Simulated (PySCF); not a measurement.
# CHBrF− (SMILES F[CH-]Br): levels of theory compared

Wanted: a comparison of 6 runs (B3LYP/STO-3G, wB97X-V/STO-3G, CISD/STO-3G, CCSD(T)/STO-3G, UCCSD(T)/STO-3G, FCI/STO-3G) of CHBrF−. The job is set up through a Python script.

Program for the calculation: PySCF 2.14.0.

10 further runs of the same task are left out: 10 set aside as unsound or not needed.

## Step 1: The structure to begin with

The species is CHBrF− (4 atoms), meant as a singlet with charge -1. As SMILES, `F[CH-]Br`. The C2–Br3 distance was set to 2.476 Å, away from the relaxed value.

Bond lengths: F1–C2 1.430 Å, C2–H4 1.125 Å. Angles: F1–C2–H4 101.8°. A long bond or contact: C2–Br3 2.476 Å.

## Step 2: The energy at B3LYP/STO-3G (run 1)

input.xyz

```xyz
4
CHBrF
F     -0.013373    -1.278782     0.994096
C      0.613967    -0.621242    -0.110384
Br    -1.077140     1.006110    -0.900600
H      1.322047     0.080268     0.411976
```

job.py

```python
from pyscf import gto, dft

system = gto.M(
    atom='input.xyz',
    charge=-1,
    max_memory=1860,
    verbose=4,
    basis='sto-3g',
)

calc0 = dft.RKS(system)
calc0.xc = 'b3lyp'
calc0.conv_tol = 1e-10
calc0.grids.level = 5
calc0.kernel()
if not calc0.converged:
    calc0 = calc0.newton().run(calc0.mo_coeff, calc0.mo_occ)

e_final = calc0.e_tot
print('Final energy', e_final)
```

The run is started by

```bash
OMP_NUM_THREADS=1 python job.py
```

Output:

```text
PySCF version 2.14.0

[... 70 lines left out ...]
converged SCF energy = -2682.41111377396
Final energy -2682.4111137739596
```

It took 2.7 s on 1 thread of Intel Xeon 6975P-C (Granite Rapids), shared host; peak memory 0.24 GiB.

## Step 3: A single-point energy at wB97X-V/STO-3G (run 2)

calc.py

```python
from pyscf import gto, dft

molecule = gto.Mole()
molecule.atom = '''
F   -0.013373  -1.278782   0.994096
C    0.613967  -0.621242  -0.110384
Br  -1.077140   1.006110  -0.900600
H    1.322047   0.080268   0.411976
'''
molecule.charge = -1
molecule.spin = 0
molecule.max_memory = 1860
molecule.verbose = 4
molecule.basis = 'sto-3g'
molecule.build()

calc0 = dft.RKS(molecule)
calc0.xc = 'wb97x-v'
calc0.conv_tol = 1e-10
calc0.grids.level = 5
calc0.nlcgrids.level = 1
calc0.kernel()
if not calc0.converged:
    calc0 = calc0.newton().run(calc0.mo_coeff, calc0.mo_occ)

e_final = calc0.e_tot
print('E = %.10f Eh' % e_final)
```

The run is started by

```bash
OMP_NUM_THREADS=1 python calc.py
```

Output:

```text
PySCF version 2.14.0

[... 83 lines left out ...]
converged SCF energy = -2682.23001398744
E = -2682.2300139874 Eh
```

Wall time 16 s (1 thread of Intel Xeon 6975P-C (Granite Rapids), shared host); peak memory 0.24 GiB.

Run 3 isn't shown in full; the table further down has it.

## Step 4: The energy at CCSD(T)/STO-3G (run 4)

job.py

```python
from pyscf import gto, cc

mol = gto.Mole()
mol.atom = [
    ('F', (-0.013373, -1.278782, 0.994096)),
    ('C', (0.613967, -0.621242, -0.110384)),
    ('Br', (-1.077140, 1.006110, -0.900600)),
    ('H', (1.322047, 0.080268, 0.411976)),
]
mol.max_memory = 1860
mol.spin = 0
mol.charge = -1
mol.verbose = 3
mol.basis = 'sto-3g'
mol.build()

calc0 = mol.RHF()
calc0.conv_tol = 1e-10
calc0.kernel()
if not calc0.converged:
    calc0 = calc0.newton().run(calc0.mo_coeff, calc0.mo_occ)

mycc = cc.CCSD(calc0, frozen=11)
mycc.kernel()
e_t = mycc.ccsd_t()
e_tot = mycc.e_tot + e_t
print('E = %.10f Eh' % e_tot)
```

The run is started by

```bash
OMP_NUM_THREADS=1 python job.py
```

Output:

```text
converged SCF energy = -2680.46174407281
E(CCSD) = -2680.548890792042  E_corr = -0.08714671923164223
CCSD(T) correction = -0.00305154393353547
E = -2680.5519423360 Eh
```

It took 0.58 s on 1 thread of Intel Xeon 6975P-C (Granite Rapids), shared host; peak memory 0.12 GiB.

Run 5 isn't shown in full; the table further down has it.

## Step 5: The energy at FCI/STO-3G (run 6)

job.py

```python
from pyscf import gto, mcscf
from pyscf import fci

mol = gto.M(
    atom='''
F     -0.025271    -2.416548     1.878569
C      1.160229    -1.173977    -0.208596
Br    -2.035500     1.901272    -1.701887
H      2.498307     0.151685     0.778522
''',
    unit='bohr',
    basis='sto-3g',
    verbose=3,
    max_memory=1860,
    charge=-1,
)

hf = mol.RHF()
hf.conv_tol = 1e-10
hf.kernel()
if not hf.converged:
    hf = hf.newton().run(hf.mo_coeff, hf.mo_occ)

cas = mcscf.CASCI(hf, hf.mo_coeff.shape[-1] - 11, (mol.nelec[0] - 11, mol.nelec[1] - 11))  # full CI above the frozen core
cas.fcisolver = fci.direct_spin0.FCI(mol)  # even spin states alone
cas.kernel()
print('<S^2> = %.4f' % cas.fcisolver.spin_square(cas.ci, cas.ncas, cas.nelecas)[0])
energy = cas.e_tot
print(f'total energy: {energy:.8f} hartree')
```

The run is started by

```bash
OMP_NUM_THREADS=1 python job.py
```

Output:

```text
converged SCF energy = -2680.46174409504
CASCI E = -2680.55272157240  E(CI) = -230.999109849894  S^2 = 0.0000000
<S^2> = 0.0000
total energy: -2680.55272157 hartree
```

It took 9.9 s on 1 thread of Intel Xeon 6975P-C (Granite Rapids), shared host; peak memory 0.26 GiB.

## Step 6: All runs side by side

```
run            level  nlc grid  integration grid   energy (Eh)  HOMO energy (eV)  LUMO energy (eV)  HOMO–LUMO gap (eV)  wall time
  1     B3LYP/STO-3G         –                 5  -2682.411114              5.15              9.80                4.66      2.7 s
  2   wB97X-V/STO-3G         1                 5  -2682.230014              2.31             12.34               10.02       16 s
  3      CISD/STO-3G         –                 –  -2680.546636              0.90             14.30               13.40     0.48 s
  4   CCSD(T)/STO-3G         –                 –  -2680.551942              0.90             14.30               13.40     0.58 s
  5  UCCSD(T)/STO-3G         –                 –  -2680.551880              1.13             14.15               13.03     0.86 s
  6       FCI/STO-3G         –                 –  -2680.552722              0.90             14.30               13.40      9.9 s
```

## Step 7: Summary of results

| quantity | value |
| --- | --- |
| run 6: total energy | -2680.55272 Eh |
| run 6: HOMO energy (Hartree–Fock orbitals) | 0.90 eV |
| run 6: LUMO energy (Hartree–Fock orbitals) | 14.30 eV |
| run 6: HOMO–LUMO gap (to an unbound level, set by the basis) | 13.40 eV |
| run 6: correlation energy (11 core orbitals frozen) | -91.0 mEh |

**Reading.** Against full CI in this basis: CISD +6.1 mEh; CCSD(T) +0.8 mEh; UCCSD(T) +0.8 mEh. Totals of different functionals can't be ranked against each other. In runs 1, 2, 3, 4, 5, 6 the HOMO lies above zero, so the outermost electron may be held by the basis alone. In runs 1, 2, 3, 4, 5, 6 the basis is minimal, so the values are rough. Spin contamination of the reference: run 5 ⟨S²⟩ = 0.14. All runs together took 30 s, the longest 16 s.
